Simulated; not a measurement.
# ThAu2Si2 (ThCr2Si2 type): Hubbard U from linear response

Aim: compute U for the open shells of ThAu2Si2 (ThCr2Si2 type) from the response of their occupations, under several protocols, and apply it.

Program: an electronic-structure code. Level of theory: DFT with U by linear response, scalar-relativistic, plane waves, PAW. These are calculated values, not measurements.

1 further run of the same task is left out (set aside as unsound or not needed).

## Step 1: The structure to begin with

It takes space group I4/mmm (No. 139, tetragonal). The conventional cell has a = 4.338 Å, b = 4.338 Å, c = 10.145 Å, α = 90.00°, β = 90.00°, γ = 90.00°. Around Th (site symmetry 4/mmm) lie 8 Si at 3.28 Å and 8 Au at 3.34 Å. Around Au (site symmetry -4m2) lie 4 Si at 2.57 Å. Si (site symmetry 4mm) has 1 Si at 2.31 Å and 4 Au at 2.57 Å and 4 Th at 3.28 Å as nearest neighbours.

As a file:

```
Th Au Si
1.0
    -2.16878    2.16878    5.07245
     2.16878   -2.16878    5.07245
     2.16878    2.16878   -5.07245
Th Au Si
1 2 2
Cartesian
  0.0000 0.0000 0.0000
  0.0000 2.1688 2.5362
  2.1688 0.0000 2.5362
  0.0000 0.0000 3.9175
  0.0000 0.0000 6.2274
```

An earlier run on this cell at PBE gave 2.00 GPa at 19.087 Å³/atom (8×8×8 mesh), no gap.

The cell stays fixed from here on.

## Step 2: PBE, one shot, started from U = 0, 2×2×2 q-mesh, all-electron orthogonalised atomic projectors

File input.yaml:

```yaml
crystal:
  lattice:
    - [-2.1687822965, 2.1687822965, 5.0724531307]
    - [2.1687822965, -2.1687822965, 5.0724531307]
    - [2.1687822965, 2.1687822965, -5.0724531307]
  atoms:
    - { symbol: Th, position: [0.0, 0.0, 0.0] }
    - { symbol: Au, position: [0.75, 0.25, 0.5] }
    - { symbol: Au, position: [0.25, 0.75, 0.5] }
    - { symbol: Si, position: [0.3861536168, 0.3861536168, 0.0] }
    - { symbol: Si, position: [0.6138463832, 0.6138463832, 0.0] }
basis:
  ecutwfc: 420
  ecutrho_ratio: 4
kpoints:
  mp_grid: { grid: [8, 8, 8] }
hamiltonian:
  xc: pbe
  hubbard:
    sites: [{ species: Th, l: f, u_eff: linear-response }]
    lr: { qmesh: [2, 2, 2] }
scf:
  occupations: { method: gaussian, width: 0.05 }
output:
  forces: true
  stress: true
  eigenvalues: true
  populations: true
  hubbard: { sites: [{ species: Th, l: f }] }
  dos: { projected: true, de: 0.02 }
  write_density: true
  write_potential: true
  elf: true
  volumetric_format: npy
```

Command:

```console
> dft run input.yaml --threads 8 --pin off --max-ram 12288MiB --backend cpu --events-out ev --progress --plain --runs-dir out
```

Standard output:

```text
Warning: output.stress: scf.convergence.dr2_threshold = 1e-7 eV (the SCF's general default) is looser than the 5e-10 eV advised for a printed stress (1e-10 eV for each atom of the cell: 5). What an SCF threshold leaves in a stress goes as its square root, and in the free energy as the threshold itself, and one threshold admits the most on a small cell: of the crystals measured, under no hybrid functional and no lock of the moments, on runs that ended without the residual-converged pass, on stresses that held no estimate of that error, the worst erred by over 100 MPa in a component at 1e-7 eV an atom and by under 5 at 1e-10. Set scf.convergence.dr2_threshold to 5e-10 eV or tighter. The threshold is an SCF's pass mark: one that does not reach it within its budget of iterations ends unconverged, or closes short of it on a stop that the run arms, and scf.convergence.dr2_threshold's page says what that costs each kind of run
Warning: RAYON_NUM_THREADS=8 ignored (pool sized by the plan → 8); use --threads N
Th: projections on atomic orbitals take those of the free atom [Xe 4f14 5d10] 5f0 6s2 6p6 6d2 7s2, of charge +0.00 (hamiltonian.pseudopotentials.projection_atoms); the dataset's partial waves leave at most 9.8e-5 of an orbital's norm unspanned inside its sphere
Au: projections on atomic orbitals take those of the free atom [Kr 4d10 4f14] 5s2 5p6 5d10 6s1, of charge +0.00 (hamiltonian.pseudopotentials.projection_atoms); the dataset's partial waves leave at most 9.9e-5 of an orbital's norm unspanned inside its sphere
Si: projections on atomic orbitals take those of the free atom [Ne] 3s2 3p2, of charge +0.00 (hamiltonian.pseudopotentials.projection_atoms); the dataset's partial waves leave at most 6.1e-8 of an orbital's norm unspanned inside its sphere
Engine: dft, aarch64-unknown-linux-gnu
Pseudopotentials: kind: paw
Pseudopotential: Th, paw, valence charge 12, recommended cutoff 420 eV (normal), Th.paw
Pseudopotential: Au, paw, valence charge 19, recommended cutoff 420 eV (normal), Au.paw
Pseudopotential: Si, paw, valence charge 4, recommended cutoff 420 eV (normal), Si.paw
Functional definition: PBE
  parameter kappa = 0.804
  parameter beta = 0.06672455060314922
  exchange = pbe_x(kappa = kappa, mu = beta*pi^2/3)
  correlation = pbe_c(beta = beta)
davidson cushion auto → on  (block headroom 6 < Hubbard manifold empty extent 7; pin scf.eigensolver.cushion to override)
LR-U cycle 1: input U_eff = [0.000] eV
Crystal: 5 atoms, lattice volume = 95.435 Å³
Basis set: ecut = 420 eV, 1865 PW (Γ), exchange–correlation on 80×80×80 points (8 copies of the dense FFT grid, shifted against one another)
Bands: 35, of which v1, the nominal top of the filled ones, is band 29 counted from 1 (28 counted from 0)
Symmetry: 16 space group operations
Space group: I4/mmm (ITA 139), of the structure as read, at distance tolerance 4.6e-5 Å
k-points: 59 of 512
Non-local potential: Th, projectors of the file, l = 0: 3, l = 1: 2, l = 2: 2, l = 3: 3
Non-local potential: Au, projectors of the file, l = 0: 3, l = 1: 2, l = 2: 2, l = 3: 1
Non-local potential: Si, projectors of the file, l = 0: 2, l = 1: 2, l = 2: 2
PAW form: soft (Blöchl's): semilocal exchange-correlation on the pseudo side does not see the compensation charge
PAW one-centre angular grid: Th, 590 points (default); XC on 64 Gauss nodes
PAW one-centre angular grid: Au, 590 points (default); XC on 64 Gauss nodes
PAW one-centre angular grid: Si, 110 points (default); XC on 64 Gauss nodes
Initial density: superposition of atomic densities (chi_scale 0.1, normalization cell, long waves kept (reshape's long-wave potential 0.00 eV rms))
Initial wavefunctions: pseudopotential atomic-orbital guess
Functional: x = pbe(κ = 0.804, μ = 0.2195149727645171), c = pbe(β = 0.06672455060314922)
SCF iter   1: F=—  HF=-40828.604080 eV  |F-HF|=—  |Δ(HF+E_count)|=         —  Δρ=3.97e-1  dr2=3.96e2  ethr=1.00e-1  ⟨swp⟩=3.6  Hψ=6290  notcnv=0
preconditioner: auto → Kerker (q_TF=auto, 2.511 Å⁻¹)  [metal: Δε(μ)=0.006 eV  Ē_g=6.077 eV  σ=0.050 eV  W_gap=0.07  n_scr=32 (ndim 8)  ℏωp=24.0 eV  f_vac=0.000  D(μ)=12.49/eV (n_scr^D=202)]
SCF iter   2: F=—  HF=-40813.717257 eV  |F-HF|=—  |Δ(HF+E_count)|=    1.49e1  Δρ=1.38e-1  dr2=2.57e1  ethr=1.00e-1  ⟨swp⟩=5.0  Hψ=6537  notcnv=0  defer=2
SCF iter   3: F=—  HF=-40809.568115 eV  |F-HF|=—  |Δ(HF+E_count)|=    4.15e0  Δρ=8.13e-2  dr2=1.02e1  ethr=4.42e-2  ⟨swp⟩=2.3  Hψ=4562  notcnv=0  defer=6
iter 4 solved again at ethr=7.61e-4 eV; its pass at ethr=1.75e-2 eV (dr2=4.41e-1 eV) is discarded
SCF iter   4: F=—  HF=-40806.911446 eV  |F-HF|=—  |Δ(HF+E_count)|=    2.66e0  Δρ=1.69e-2  dr2=4.44e-1  ethr=7.61e-4  ⟨swp⟩=4.3  Hψ=10836  notcnv=0  defer=23
SCF iter   5: F=—  HF=-40806.747029 eV  |F-HF|=—  |Δ(HF+E_count)|=   1.64e-1  Δρ=6.48e-3  dr2=9.72e-2  ethr=7.61e-4  ⟨swp⟩=5.3  Hψ=6075  notcnv=0  defer=3
SCF iter   6: F=—  HF=-40806.740984 eV  |F-HF|=—  |Δ(HF+E_count)|=   6.05e-3  Δρ=3.52e-3  dr2=3.27e-2  ethr=1.68e-4  ⟨swp⟩=3.4  Hψ=4764  notcnv=0
SCF iter   7: F=—  HF=-40806.737105 eV  |F-HF|=—  |Δ(HF+E_count)|=   3.88e-3  Δρ=2.14e-3  dr2=1.14e-2  ethr=5.65e-5  ⟨swp⟩=3.0  Hψ=4604  notcnv=0
SCF iter   8: F=—  HF=-40806.735549 eV  |F-HF|=—  |Δ(HF+E_count)|=   1.56e-3  Δρ=1.07e-3  dr2=2.78e-3  ethr=1.97e-5  ⟨swp⟩=3.2  Hψ=4441  notcnv=0  defer=1
SCF iter   9: F=—  HF=-40806.735099 eV  |F-HF|=—  |Δ(HF+E_count)|=   4.49e-4  Δρ=2.88e-4  dr2=1.96e-4  ethr=4.80e-6  ⟨swp⟩=3.6  Hψ=4787  notcnv=0
[... 6 lines left out ...]
SCF 1 converged in 15 iterations: F = -40806.735079 eV  dr2 = 1.91e-12
LR-U reference ψ shed before the perturbed-orbit SCFs — 0.06 GiB of wavefunction and exchange-operator storage released
NSCF: frozen V_eff on 59 k-points
NSCF: frozen V_eff on 300 k-points
DFPT response loops at q = (0, -0.5, 0) (fractional): preconditioner auto → Kerker (q_TF=auto, 2.511 Å⁻¹) (partly filled bands, converged f_vac=0.000); β = 1.00, the filter's whole step (`scf.mixing.beta` (0.50) is not read by the response loops under this deck's `scf.mixing.preconditioner`; to damp them name `kerker` or `kerker_dos`, under which they read `scf.mixing.beta`, and type it under 1.00, their step now; both keys bind the ground state too); Broyden in place of MSR1
NSCF: frozen V_eff on 190 k-points
DFPT response loops at q = (0, 0, -0.5) (fractional): mixed as the last ones told, above
NSCF: frozen V_eff on 59 k-points
DFPT response loops at q = (0, 0, 0) (fractional): mixed as the last ones told, above
NSCF: frozen V_eff on 118 k-points
DFPT response loops at q = (-0.5, -0.5, -0.5) (fractional): mixed as the last ones told, above
LR-U cycle 1: largest |computed − input| of the U and V asked for = 2.2855 eV
LR-U result after 1 cycle(s), on the 2×2×2 q mesh at shift [0, 0, 0]:
  orbit [0]: n₀ = 0.6412, χ₀ = -0.4005 eV⁻¹, χ = -0.2087 eV⁻¹, U = 2.285 eV (written back: yes)
  q = [0.0000, 0.0000, 0.0000], weight 0.1250: sites [0] shifted on 59 pairs of k-points with 35 bands, 6 passes, the loops' stops and last bands leave some 9.7e-5 eV⁻¹ in χ
  q = [0.0000, 0.0000, -0.5000], weight 0.2500: sites [0] shifted on 95 pairs of k-points with 35 bands, 4 passes, the loops' stops and last bands leave some 1.3e-4 eV⁻¹ in χ
  q = [0.0000, -0.5000, 0.0000], weight 0.5000: sites [0] shifted on 150 pairs of k-points with 35 bands, 4 passes, the loops' stops and last bands leave some 2.0e-4 eV⁻¹ in χ
  q = [-0.5000, -0.5000, -0.5000], weight 0.1250: sites [0] shifted on 59 pairs of k-points with 35 bands, 6 passes, the loops' stops and last bands leave some 1.1e-4 eV⁻¹ in χ
SCF iter   1: F=—  HF=-40823.739353 eV  |F-HF|=—  |Δ(HF+E_count)|=         —  Δρ=2.93e-1  dr2=2.12e2  ethr=3.10e-3  ⟨swp⟩=5.6  Hψ=7753  notcnv=0
preconditioner: auto → Kerker (q_TF=auto, 2.511 Å⁻¹)  [metal: Δε(μ)=0.009 eV  Ē_g=6.706 eV  σ=0.050 eV  W_gap=0.10  n_scr=32 (ndim 8)  ℏωp=24.0 eV  f_vac=0.000  D(μ)=9.17/eV (n_scr^D=106)]
SCF iter   2: F=—  HF=-40807.960520 eV  |F-HF|=—  |Δ(HF+E_count)|=    1.58e1  Δρ=8.75e-2  dr2=8.34e0  ethr=3.10e-3  ⟨swp⟩=6.1  Hψ=6910  notcnv=0  defer=33
preconditioner: auto → Resta (q_TF=auto, 2.511 Å⁻¹)  ε∞=7.0  [insulator: Δε(μ)=0.053 eV  Ē_g=9.821 eV  σ=0.050 eV  W_gap=0.51  n_scr=32 (ndim 8)  ℏωp=24.0 eV  f_vac=0.000  D(μ)=1.10/eV (n_scr^D=2)  ε∞_Penn≈7.0]
SCF iter   3: F=—  HF=-40806.686077 eV  |F-HF|=—  |Δ(HF+E_count)|=    1.27e0  Δρ=4.46e-2  dr2=2.42e0  ethr=3.10e-3  ⟨swp⟩=3.4  Hψ=4709  notcnv=0  defer=76
SCF iter   4: F=—  HF=-40806.157755 eV  |F-HF|=—  |Δ(HF+E_count)|=   5.28e-1  Δρ=5.88e-3  dr2=2.97e-2  ethr=3.10e-3  ⟨swp⟩=4.7  Hψ=4977  notcnv=0  defer=84
SCF iter   5: F=—  HF=-40806.143068 eV  |F-HF|=—  |Δ(HF+E_count)|=   1.47e-2  Δρ=1.61e-3  dr2=2.72e-3  ethr=5.13e-5  ⟨swp⟩=3.9  Hψ=3809  notcnv=0  defer=88
SCF iter   6: F=—  HF=-40806.142905 eV  |F-HF|=—  |Δ(HF+E_count)|=   1.63e-4  Δρ=4.69e-4  dr2=3.65e-4  ethr=4.70e-6  ⟨swp⟩=2.1  Hψ=3569  notcnv=0  defer=86
SCF iter   7: F=—  HF=-40806.142860 eV  |F-HF|=—  |Δ(HF+E_count)|=   4.47e-5  Δρ=1.21e-4  dr2=3.36e-5  ethr=6.29e-7  ⟨swp⟩=2.5  Hψ=2965  notcnv=0  defer=86
SCF iter   8: F=—  HF=-40806.142851 eV  |F-HF|=—  |Δ(HF+E_count)|=   9.61e-6  Δρ=5.03e-5  dr2=6.13e-6  ethr=5.79e-8  ⟨swp⟩=1.9  Hψ=2299  notcnv=0  defer=86
SCF iter   9: F=—  HF=-40806.142849 eV  |F-HF|=—  |Δ(HF+E_count)|=   1.11e-6  Δρ=1.50e-5  dr2=5.69e-7  ethr=1.06e-8  ⟨swp⟩=2.1  Hψ=2729  notcnv=0  defer=86
SCF iter  10: F=-40806.142849 eV  HF=-40806.142849 eV  |F-HF|=2.05e-9  |Δ(HF+E_count)|=   1.22e-7  Δρ=1.15e-6  dr2=2.59e-9  ethr=1.72e-10  ⟨swp⟩=18.3  Hψ=17197  notcnv=0
SCF 2 converged in 10 iterations: F = -40806.142849 eV  dr2 = 2.59e-9
SCF converged after 10 iterations
Free energy (F): -40806.142849 eV
Harris-Foulkes:  -40806.142849 eV  (|F-HF|=2.05e-9)
Internal energy: -40806.140745 eV  (E = F + TS)
E sigma→0 (E₀):  -40806.141797 eV
Entropy (-TS):   -0.002104 eV (-0.421 meV/atom)
Fermi energy:    16.684931 eV
--- Per-component energies (eV) ---
  E_band       = -538.284024
  E_kinetic    = 1517.035054
  E_local      = -5666.417235  (includes V_loc(G=0)·N_el)
  E_nonlocal   = 348.462927
  E_hartree    = 2429.300896
  E_xc         = -959.708668
  E_vxc        = -827.649292  (∫ρ·V_xc dr)
  E_hubbard    = 0.492171  (on-site DFT+U / exact-exchange correction)
  E_vhub       = 0.473811  (the Hubbard potential's part of the band-sum identity)
  E_paw        = -32483.117219  (= ΣΔE_a)
  E_vpaw       = -768.797409  (= ΣTr[D̂ρ^β])
  E_aug_tail   = 0.002777  (compensation charges beyond the density's cutoff)
  E_ewald      = -5992.191448
  E_smearing   = -0.002104  (= −TS)
  E_closure    = 0.000000  (closes the sum)
  Σ components = -40806.142849   (vs F -40806.142849, Δ=0.00e0)
--- Forces (eV/Å), atoms counted from 1 ---
  atom   1  Th    -0.00000000     0.00000000    -0.00000000
  atom   2  Au     0.00000000     0.00000000     0.00000000
  atom   3  Au    -0.00000000    -0.00000000     0.00000000
  atom   4  Si     0.00000000     0.00000000    -0.03918019
  atom   5  Si     0.00000000    -0.00000000     0.03918019
  max |Σ_I F_I| component: 2.43e-17 eV/Å
--- Stress (GPa, compression-positive) ---
        2.505161      -0.000000      -0.000000
       -0.000000       2.505161      -0.000000
        0.000000      -0.000000       3.330277
  P = ⅓ Tr σ = 2.7802 GPa (27.802 kbar)
--- Band table (eV; the first three rows and the last of 59) ---
  k-point 0: bands = ["-90.2570", "-90.2531", "-41.7062", "-41.7062", "-41.7011", "-41.6916", "-41.6549", "-41.6549", "-24.0009", "-1.9424", "-1.7563", "-1.7563", "4.7284", "7.6684", "8.7802", "9.7211", "9.9709", "9.9709", "11.3131", "11.3131", "11.4165", "12.0477", "12.0711", "12.5302", "13.0363", "13.8171", "13.8171", "14.5656", "16.1166", "16.1166", "16.6474", "18.1181", "18.6707", "18.9061", "18.9636"]
  k-point 1: bands = ["-90.2567", "-90.2535", "-41.7069", "-41.7004", "-41.6980", "-41.6923", "-41.6632", "-41.6543", "-23.9989", "-1.9357", "-1.8124", "-1.7890", "5.0456", "7.7584", "8.9976", "9.6438", "9.9876", "10.1303", "10.9536", "11.1815", "11.3772", "11.8662", "12.0056", "12.0583", "12.5116", "13.8582", "14.3098", "14.4096", "15.1969", "16.7077", "17.6384", "18.3913", "18.6504", "18.9724", "18.9959"]
  k-point 2: bands = ["-90.2559", "-90.2543", "-41.7087", "-41.6987", "-41.6938", "-41.6832", "-41.6784", "-41.6528", "-23.9943", "-1.9202", "-1.9181", "-1.8666", "5.7555", "7.9579", "8.8990", "9.8573", "10.2027", "10.4455", "10.5439", "10.5478", "11.1990", "11.4943", "11.5240", "11.7287", "12.4552", "13.8183", "14.2770", "14.6431", "14.7100", "17.8124", "18.2739", "18.5954", "18.6352", "18.6730", "18.7505"]
  k-point 58: bands = ["-90.2569", "-90.2540", "-41.7058", "-41.7058", "-41.7013", "-41.6910", "-41.6550", "-41.6550", "-24.0000", "-2.0364", "-1.7484", "-1.7484", "5.9551", "6.3010", "9.1545", "9.7405", "9.7405", "9.7457", "10.5977", "10.8578", "11.1706", "11.1706", "12.0483", "13.0361", "14.2694", "14.2694", "15.2114", "15.2237", "17.7476", "17.7601", "17.9139", "18.0469", "18.0469", "18.5517", "18.6915"]
Occupation matrices written to <dir>
--- Löwdin populations: 5 sites ---
  site symbol       q [e]
     0     Th     12.0203
     1     Au     18.3448
     2     Au     18.3448
     3     Si      4.4080
     4     Si      4.4080
  spilling = 0.008175 (of n_electrons = 58.000000)
--- Occupation matrices: 1 shell (run DFT+U table (all-electron-ortho-atomic); ε = 2.40e-4) ---
  Th0 f_5F: site group D4h (4/mmm)
  Th0 f_5F -      Tr n = 0.2234  λ = 0.019 0.019 0.022 0.032 0.043 0.043 0.046  [2× xz2 0.31 Eu(1.00) | z3 1.00 A2u(1.00) | xyz 1.00 B1u(1.00) | 2× x(x2-3y2) 0.31 Eu(1.00) | z(x2-y2) 1.00 B2u(1.00)]
  Tr n, λ and their labels are of the run-group-symmetrised matrices; stabiliser: 32 of 32 elements of G0×{1,Θ} (closed), max defect 1.2e-16 at τ = 5.1e-5
```

Run time: 36 s. Hardware: 8 threads of Arm Neoverse V2, shared host; peak memory 1.4 GiB.

Result: volume 19.087 Å³/atom, pressure 2.78 GPa, a metal on this mesh.

U = χ0⁻¹ − χ⁻¹ is taken from the full response matrices; their on-site elements and the result:

```
shell on atoms  occupation in the state that responds  χ0 (1/eV)  χ (1/eV)  U (eV)
          Th 1                                   0.64       -0.4    -0.209    2.29
```

The density of states, summed over windows 1 eV wide (Fermi level at zero):

```
from  to  total  Au 5d  Si 3p  Th 6d  Th 5f
  -7  -6   6.77   5.14   0.92   0.27   0.03
  -6  -5   9.79   8.29   0.74   0.29   0.05
  -5  -4   2.66   1.74   0.49   0.10   0.02
  -4  -3   1.44   0.46   0.43   0.22   0.02
  -3  -2   3.54   0.97   1.31   0.72   0.06
  -2  -1   2.09   0.39   0.70   0.60   0.09
  -1   0   1.42   0.19   0.43   0.43   0.15
   0   1   2.51   0.15   0.33   0.79   0.56
```

Below -7 eV the file holds 4.2 more states, down to its end at -10 eV.

The projection uses the shells of the potentials' files: it has no valence p orbitals on Au, so such weight is missing from the shares.

[end of part 1 of 4]
